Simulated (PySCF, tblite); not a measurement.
**C₆H₁₄B₂OSi: geometry, infrared bands and NMR shifts**

Aim: predict the infrared bands and NMR shifts of C₆H₁₄B₂OSi (`BOB(C#C[SiH3])CCCC`).

Computed with tblite 0.8.0 and PySCF 2.14.0, with density-fitted response routines of our own, on a single molecule in the gas phase. Atoms are numbered from 0 throughout.

## 1. The molecule as given

24 atoms, charge 0, multiplicity 1; geometry from: force field or distance geometry start.

Bonds of the start (Å): B0–O1 1.44, O1–B2 1.48, B2–C3 1.54, C3–C4 1.22, C4–Si5 1.82, B2–C6 1.61, C6–C7 1.49, C7–C8 1.52, C8–C9 1.51, B0–H10 1.19, B0–H11 1.19, Si5–H12 1.45, Si5–H13 1.47, Si5–H14 1.46, C6–H15 1.13, C6–H16 1.10, C7–H17 1.10, C7–H18 1.12, C8–H19 1.12, C8–H20 1.12, C9–H21 1.10, C9–H22 1.10, C9–H23 1.10.

## 2. Optimising the geometry with GFN2-xTB

What the job is given:

```
{"job": {"kind": "relax", "xc": "GFN2-xTB", "basis": "xTB"}, "charge": 0, "multiplicity": 1}
B      1.168300     3.421500    -0.837800
O      1.489500     2.480300     0.209100
B      0.992000     1.122900    -0.110500
C      2.047200     0.007800     0.015200
C      2.886200    -0.864000     0.129100
Si     4.131200    -2.182100     0.247800
C     -0.485000     0.863400     0.475700
C     -1.232500    -0.164800    -0.301600
C     -2.589800    -0.314400     0.370200
C     -3.472900    -1.327700    -0.318700
H      0.009900     3.640800    -1.010500
H      1.984600     4.263100    -1.037100
H      4.604000    -2.462300    -1.090200
H      5.212400    -1.741000     1.140800
H      3.561200    -3.379800     0.863400
H     -0.391400     0.475100     1.537300
H     -1.043700     1.811800     0.457300
H     -0.722200    -1.128100    -0.466100
H     -1.484700     0.221500    -1.325000
H     -3.118100     0.673500     0.366800
H     -2.425100    -0.686800     1.408900
H     -3.406400    -2.255700     0.276700
H     -4.505100    -0.941200    -0.281800
H     -3.221400    -1.514300    -1.377800
```

Command:

```
$ OMP_NUM_THREADS=1 python probes_run.py task.json out
```

The driver reads the jobs from task.json and runs them one after another.

The log of the run:

```text
step      E/eV     max force
  0    -767.49601    4.198
  1    -768.17102    2.746
  2    -768.58149    3.481
  3    -768.68824    4.454
  4    -768.81765    0.941
  5    -768.85218    0.522
  6    -768.89012    0.523
  7    -768.91575    0.458
  8    -768.94844    0.445
  9    -768.97037    0.363
 10    -768.99391    0.385
 11    -769.01522    0.359
 12    -769.03206    0.287
 13    -769.04540    0.373
 14    -769.05946    0.367
 15    -769.07467    0.307
 16    -769.09064    0.385
 17    -769.10649    0.427
 18    -769.12307    0.381
 19    -769.14224    0.267
 20    -769.16578    0.288
 21    -769.19405    0.335
 22    -769.22199    0.355
 23    -769.24822    0.406
 24    -769.27998    0.366
 25    -769.25180    1.144
 26    -769.31886    0.314
 27    -769.33181    0.340
 28    -769.35464    0.358
 29    -769.37647    0.343
 30    -769.39454    0.314
 31    -769.41322    0.244
 32    -769.42680    0.228
 33    -769.43906    0.187
 34    -769.44901    0.246
 35    -769.45663    0.251
 36    -769.46464    0.286
 37    -769.47341    0.197
 38    -769.48340    0.176
 39    -769.48976    0.163
 40    -769.49587    0.127
 41    -769.50037    0.125
 42    -769.50547    0.165
 43    -769.51092    0.216
 44    -769.51656    0.173
 45    -769.52151    0.136
 46    -769.52530    0.120
 47    -769.52824    0.113
 48    -769.53087    0.125
 49    -769.53369    0.142
 50    -769.53678    0.117
 51    -769.53985    0.104
 52    -769.54209    0.084
 53    -769.54365    0.099
 54    -769.54481    0.074
 55    -769.54584    0.052
 56    -769.54671    0.052
 57    -769.54747    0.069
 58    -769.54825    0.059
 59    -769.54905    0.053
 60    -769.54975    0.049
 61    -769.55028    0.048
 62    -769.55075    0.049
 63    -769.55128    0.048
 64    -769.55192    0.063
 65    -769.55263    0.073
 66    -769.55328    0.051
 67    -769.55389    0.050
 68    -769.55454    0.060
 69    -769.55526    0.053
 70    -769.55593    0.061
 71    -769.55652    0.062
 72    -769.55711    0.052
 73    -769.55772    0.047
 74    -769.55822    0.040
 75    -769.55856    0.038
 76    -769.55884    0.041
 77    -769.55921    0.044
 78    -769.55975    0.061
 79    -769.56041    0.076
 80    -769.56105    0.066
 81    -769.56165    0.046
 82    -769.56233    0.047
 83    -769.56312    0.055
 84    -769.56401    0.061
 85    -769.56484    0.052
 86    -769.56559    0.058
 87    -769.56622    0.043
 88    -769.56675    0.040
 89    -769.56716    0.040
 90    -769.56758    0.040
 91    -769.56805    0.049
 92    -769.56849    0.046
 93    -769.56882    0.037
 94    -769.56908    0.032
 95    -769.56938    0.034
 96    -769.56972    0.040
 97    -769.57000    0.029
 98    -769.57016    0.032
 99    -769.57029    0.027
100    -769.57045    0.030
101    -769.57064    0.045
102    -769.57084    0.035
103    -769.57099    0.027
104    -769.57109    0.017
105    -769.57114    0.016
106    -769.57118    0.038
107    -769.57120    0.037
108    -769.57123    0.014
109    -769.57126    0.014
110    -769.57127    0.012
111    -769.57129    0.008
```

Along the way: (not every step is listed)

| step | energy from step 0 (eV) | largest force (eV/Å) |
| --- | --- | --- |
| 0 | 0.0000 | 4.1975 |
| 1 | -0.6750 | 2.7462 |
| 2 | -1.0855 | 3.4807 |
| 3 | -1.1922 | 4.4544 |
| 4 | -1.3216 | 0.9410 |
| 5 | -1.3562 | 0.5224 |
| 6 | -1.3941 | 0.5227 |
| 7 | -1.4197 | 0.4579 |
| 8 | -1.4524 | 0.4447 |
| 17 | -1.6105 | 0.4275 |
| 26 | -1.8229 | 0.3136 |
| 35 | -1.9606 | 0.2511 |
| 44 | -2.0206 | 0.1733 |
| 53 | -2.0476 | 0.0991 |
| 62 | -2.0547 | 0.0486 |
| 71 | -2.0605 | 0.0621 |
| 80 | -2.0650 | 0.0661 |
| 89 | -2.0711 | 0.0398 |
| 98 | -2.0742 | 0.0320 |
| 106 | -2.0752 | 0.0379 |
| 107 | -2.0752 | 0.0373 |
| 108 | -2.0752 | 0.0145 |
| 109 | -2.0753 | 0.0137 |
| 110 | -2.0753 | 0.0119 |
| 111 | -2.0753 | 0.0075 |

Distances of close pairs at the start and the end, largest changes first:

```csv
bond,before (Å),after (Å),change (Å)
O1–B2,1.481,1.306,-0.174
B0–O1,1.444,1.294,-0.150
C6–C7,1.490,1.535,+0.044
C6–H15,1.134,1.093,-0.042
C4–Si5,1.817,1.847,+0.030
C7–H18,1.123,1.093,-0.030
C8–H19,1.120,1.093,-0.027
C8–H20,1.116,1.093,-0.023
```

The final coordinates are the input of the step that follows.

## 3. Infrared spectrum with GFN2-xTB

What the job is given:

```
{"job": {"kind": "ir", "xc": "GFN2-xTB", "basis": "xTB"}, "charge": 0, "multiplicity": 1}
B      1.429090     3.472565    -1.021705
O      1.186545     2.340739    -0.442383
B      0.913022     1.194493     0.121272
C      1.968190     0.086502     0.156880
C      2.795972    -0.798531     0.173250
Si     4.071197    -2.135128     0.181069
C     -0.545333     0.911331     0.737377
C     -1.307008    -0.132063    -0.090814
C     -2.714279    -0.380631     0.448811
C     -3.462977    -1.417530    -0.379701
H      1.194437     3.598103    -2.172783
H      1.874841     4.366548    -0.392026
H      4.513491    -2.353001    -1.199673
H      5.191901    -1.693583     1.016148
H      3.473190    -3.357040     0.726964
H     -0.466002     0.542263     1.762666
H     -1.134693     1.830728     0.770565
H     -0.745400    -1.069143    -0.089808
H     -1.378004     0.209027    -1.126811
H     -3.273660     0.558205     0.443281
H     -2.648672    -0.721426     1.484766
H     -2.934033    -2.368060    -0.368001
H     -4.464183    -1.575486     0.015499
H     -3.549367    -1.089117    -1.413426
```

The log of the run:

```text
mode    cm-1     km/mol
  1      -2.9      0.00
  2       5.2      0.00
  3      42.6      0.05
  4      60.2      0.04
  5      72.8      0.11
  6     105.1      0.05
  7     121.6      0.35
  8     140.5      1.25
  9     167.0      1.01
 10     197.3      0.71
 11     233.8      0.04
 12     255.4      0.39
 13     279.7      0.40
 14     322.7      2.50
 15     359.0      0.17
 16     399.0      1.65
 17     431.9      3.98
 18     535.6     74.06
 19     537.0     43.46
 20     542.6     64.04
 21     583.5     24.01
 22     757.8     11.93
 23     773.6    217.21
 24     785.8    168.73
 25     788.2    174.80
 26     794.9    264.33
 27     817.9    146.97
 28     879.3    104.99
 29     912.0      7.23
 30     935.7      5.71
 31     948.6     51.14
 32    1020.6     19.40
 33    1056.5     21.80
 34    1083.0    114.48
 35    1097.7      5.06
 36    1112.3     19.28
 37    1144.1    188.75
 38    1215.1      3.68
 39    1231.9     11.00
 40    1255.6      6.61
 41    1275.8      5.63
 42    1287.8      1.08
 43    1318.8      7.96
 44    1367.4      0.44
 45    1415.4      1.10
 46    1489.5      0.27
 47    1497.6      0.07
 48    1499.1      0.09
 49    1504.1      2.64
 50    1508.2      1.30
 51    1607.4    406.45
 52    2237.3    421.55
 53    2239.5    422.64
 54    2246.8     54.03
 55    2254.5    100.91
 56    2528.9    212.59
 57    2537.0    194.36
 58    2954.0      2.01
 59    2962.5      0.11
 60    2971.4     85.25
 61    2975.0      0.91
 62    2976.8     58.81
 63    2984.1    110.04
 64    3029.0     60.89
 65    3030.6     59.63
 66    3036.4     31.23
```

The strongest bands and the atoms that carry them (share of the mass-weighted mode):

| cm⁻¹ | km/mol | atoms |
| --- | --- | --- |
| 774 | 217.2 | H13 15 %, H12 15 %, H14 13 % |
| 795 | 264.3 | H14 12 %, H13 11 %, H12 11 %, H20 10 % |
| 1144 | 188.8 | B2 35 %, H10 14 %, H11 14 % |
| 1607 | 406.4 | O1 57 %, B0 23 %, B2 19 % |
| 2237 | 421.6 | H12 70 %, H14 21 % |
| 2240 | 422.6 | H13 51 %, H14 42 % |
| 2529 | 212.6 | H10 81 %, H11 14 % |
| 2537 | 194.4 | H11 79 %, H10 12 % |

## 4. Nuclear shieldings: PBE0/pcSseg-1

Same as in step 3 but for these lines:

```diff
@@ -1,2 +1,2 @@
-{"job": {"kind": "ir", "xc": "GFN2-xTB", "basis": "xTB"}, "charge": 0, "multiplicity": 1}
+{"job": {"kind": "nmr", "xc": "PBE0", "basis": "pcSseg-1"}, "charge": 0, "multiplicity": 1}
 B      1.429090     3.472565    -1.021705
```

Level: GIAO PBE0/pcSseg-1 NMR shielding, non-relativistic, gas phase.

The log of the run:

```text
coarse grid: 20080 points
cycle   1  E = -650.7055003586  dE =  9.516e-01  |g| = 7.155e-01  |ddm| = 4.275e+00
cycle   2  E = -650.6050182128  dE =  1.005e-01  |g| = 1.023e+00  |ddm| = 1.232e+00
cycle   3  E = -650.8106241658  dE = -2.056e-01  |g| = 1.744e-01  |ddm| = 7.148e-01
cycle   4  E = -650.8164397009  dE = -5.816e-03  |g| = 6.304e-02  |ddm| = 1.557e-01
cycle   5  E = -650.8170432184  dE = -6.035e-04  |g| = 4.072e-02  |ddm| = 6.547e-02
cycle   6  E = -650.8174526438  dE = -4.094e-04  |g| = 4.122e-03  |ddm| = 2.966e-02
cycle   7  E = -650.8174566822  dE = -4.038e-06  |g| = 1.309e-03  |ddm| = 4.618e-03
final grid: 188008 points
cycle   8  E = -650.8885579861  dE = -6.135e-05  |g| = 1.259e-02  |ddm| = 3.499e-02
cycle   9  E = -650.8885249430  dE =  3.304e-05  |g| = 1.836e-02  |ddm| = 2.082e-02
cycle  10  E = -650.8885924669  dE = -6.752e-05  |g| = 1.931e-03  |ddm| = 1.199e-02
cycle  11  E = -650.8885932577  dE = -7.908e-07  |g| = 4.658e-04  |ddm| = 1.707e-03
cycle  12  E = -650.8885932901  dE = -3.247e-08  |g| = 2.747e-04  |ddm| = 4.658e-04
cycle  13  E = -650.8885933070  dE = -1.684e-08  |g| = 8.172e-05  |ddm| = 2.255e-04
cycle  14  E = -650.8885933088  dE = -1.794e-09  |g| = 1.476e-05  |ddm| = 7.865e-05
cycle  15  E = -650.8885933088  dE = -4.707e-11  |g| = 3.483e-06  |ddm| = 1.399e-05
converged SCF energy = -650.8885933088

GIAO shielding tensors (ppm)
atom      isotropic    diamagn.    paramagn.     s11        s22        s33       span
  0 B       60.420     194.563    -134.143     14.583     55.775    110.901     96.318
  1 O       19.623     385.176    -365.553   -104.917     47.772    116.014    220.932
  2 B       68.179     198.661    -130.482     23.204     75.452    105.880     82.677
  3 C       63.632     261.516    -197.883    -45.715    -31.772    268.384    314.099
  4 C       74.952     266.808    -191.856    -14.573      9.883    229.545    244.118
  5 Si     448.340     882.623    -434.283    440.161    443.364    461.495     21.334
  6 C      154.784     254.755     -99.971    135.339    155.781    173.233     37.895
  7 C      155.354     252.817     -97.462    141.512    152.224    172.327     30.814
  8 C      154.546     247.781     -93.236    140.901    150.449    172.288     31.387
  9 C      169.566     245.020     -75.454    157.949    163.269    187.480     29.530
 10 H       26.281      30.710      -4.430     25.664     25.916     27.262      1.597
 11 H       26.285      28.916      -2.631     25.715     25.988     27.152      1.437
 12 H       27.430      28.902      -1.471     24.023     25.901     32.366      8.343
 13 H       27.448      27.911      -0.463     24.022     25.792     32.531      8.508
 14 H       27.434      29.833      -2.399     23.795     26.303     32.204      8.409
 15 H       30.450      34.318      -3.869     27.665     29.248     34.436      6.772
 16 H       30.859      33.983      -3.124     26.792     30.634     35.151      8.359
 17 H       30.072      36.968      -6.896     24.816     30.715     34.686      9.870
 18 H       30.575      35.917      -5.342     25.874     31.469     34.381      8.507
 19 H       30.362      31.402      -1.041     25.488     30.438     35.159      9.671
 20 H       30.318      32.008      -1.690     25.889     30.315     34.749      8.861
 21 H       30.687      29.789       0.898     26.462     29.293     36.304      9.842
 22 H       30.424      26.046       4.378     25.764     27.531     37.976     12.213
 23 H       30.739      29.174       1.565     26.671     29.038     36.509      9.838
```

Run time: 80 s. Hardware: 1 thread of Arm Neoverse V1, shared host; peak memory 1.1 GiB.

The references, computed at this level on geometries of the same kind, shield at (ppm): ¹H TMS 31.72, ¹³C TMS 186.9, ²⁹Si TMS 349.2, ¹⁷O H2O 336.1, ¹¹B BF3·OEt2 100.1. Their shielding less the atom's gives the shift. The references are single molecules in the gas phase, so shifts against H2O, NH3, PH3, H3PO4 or CFCl3 are not on the usual liquid scales and can be off by tens of ppm. Atoms listed in one row are averaged.

```csv
atoms,environment,σ (ppm),δ (ppm),δ scaled to CDCl3
C3,alkyne carbon,63.6,123.3,118.4
C4,alkyne carbon,75.0,112.0,107.4
C8,sp3 CH2,154.5,32.4,29.7
C6,sp3 CH2 bonded to B,154.8,32.1,29.5
C7,sp3 CH2,155.4,31.6,28.9
C9,methyl carbon,169.6,17.4,15.0
"H10, H11",hydrogen on a boron bonded to O,26.28,5.43,–
"H12, H13, H14",hydrogen on a silicon bonded to C,27.44,4.28,–
"H17, H18",hydrogen on an sp3 CH2,30.32,1.39,1.42
"H19, H20",hydrogen on an sp3 CH2,30.34,1.38,1.40
"H21, H22, H23",hydrogen on a methyl carbon,30.62,1.10,1.14
"H15, H16",hydrogen on an sp3 CH2 bonded to B,30.65,1.06,1.11
B0,"boron bonded to O, 2 H",60.4,39.6,–
B2,"boron bonded to 2 C, O",68.2,31.9,–
O1,oxygen bonded to 2 B,19.6,316.5,–
Si5,"silicon bonded to C, 3 H",448.3,-99.2,–
```

The scaled column applies a straight-line fit of computed shieldings to shifts measured in CDCl3 (root-mean-square error 0.16 ppm for H, 1.9 ppm for C).

Charges from the same density, by scheme (e):

| atoms | Mulliken | IAO | Hirshfeld | ESP fit |
| --- | --- | --- | --- | --- |
| B0 | 0.22 | 0.17 | 0.19 | 0.40 |
| O1 | -0.32 | -0.30 | -0.15 | -0.26 |
| B2 | 0.58 | 0.38 | 0.24 | 0.57 |
| C3 | -0.08 | -0.13 | -0.11 | -0.36 |
| C4 | -0.40 | -0.31 | -0.14 | -0.11 |
| Si5 | 0.52 | 0.63 | 0.34 | 0.41 |
| C6 | -0.42 | -0.41 | -0.14 | -0.49 |
| C7 | -0.30 | -0.24 | -0.06 | 0.21 |
| C8 | -0.26 | -0.24 | -0.06 | 0.19 |
| C9 | -0.26 | -0.42 | -0.12 | -0.40 |

Mayer bond orders: B0–O1 1.23, O1–B2 1.16, B2–C3 0.99, C3–C4 2.47, C4–Si5 0.97, B2–C6 0.94, C6–C7 1.04, C7–C8 1.03, C8–C9 1.06.

## 5. What came out

| quantity | value |
| --- | --- |
| strongest single infrared mode (GFN2-xTB) | 2240 cm⁻¹, 423 km/mol |
| zero-point energy (GFN2-xTB) | 115.4 kcal/mol |
| ¹³C shifts against TMS (PBE0/pcSseg-1) | 123.3, 112.0, 32.4, 32.1, 31.6, 17.4 ppm |
| ¹H shifts against TMS (PBE0/pcSseg-1, means over atoms taken as alike) | 5.43, 4.28, 1.39, 1.38, 1.10, 1.06 ppm |
| ¹¹B shifts against BF3·OEt2 (PBE0/pcSseg-1) | 39.6, 31.9 ppm |
| ¹⁷O shifts against H2O (PBE0/pcSseg-1) | 316.5 ppm |
| ²⁹Si shifts against TMS (PBE0/pcSseg-1) | -99.2 ppm |

Over 111 steps the energy fell by 2.075 eV; of the close pairs, O1–B2 changed most, 1.481 to 1.306 Å. The lowest mode is slightly imaginary (3i cm⁻¹), a soft motion within the noise of the Hessian, so the minimum is not strictly shown. Unscaled tight-binding wavenumbers are off by several per cent, some by more. Its intensities can rank the bands wrongly. At PBE0/pcSseg-1: The widest tensor belongs to C3: span 314 ppm, with a paramagnetic part of -198 ppm.
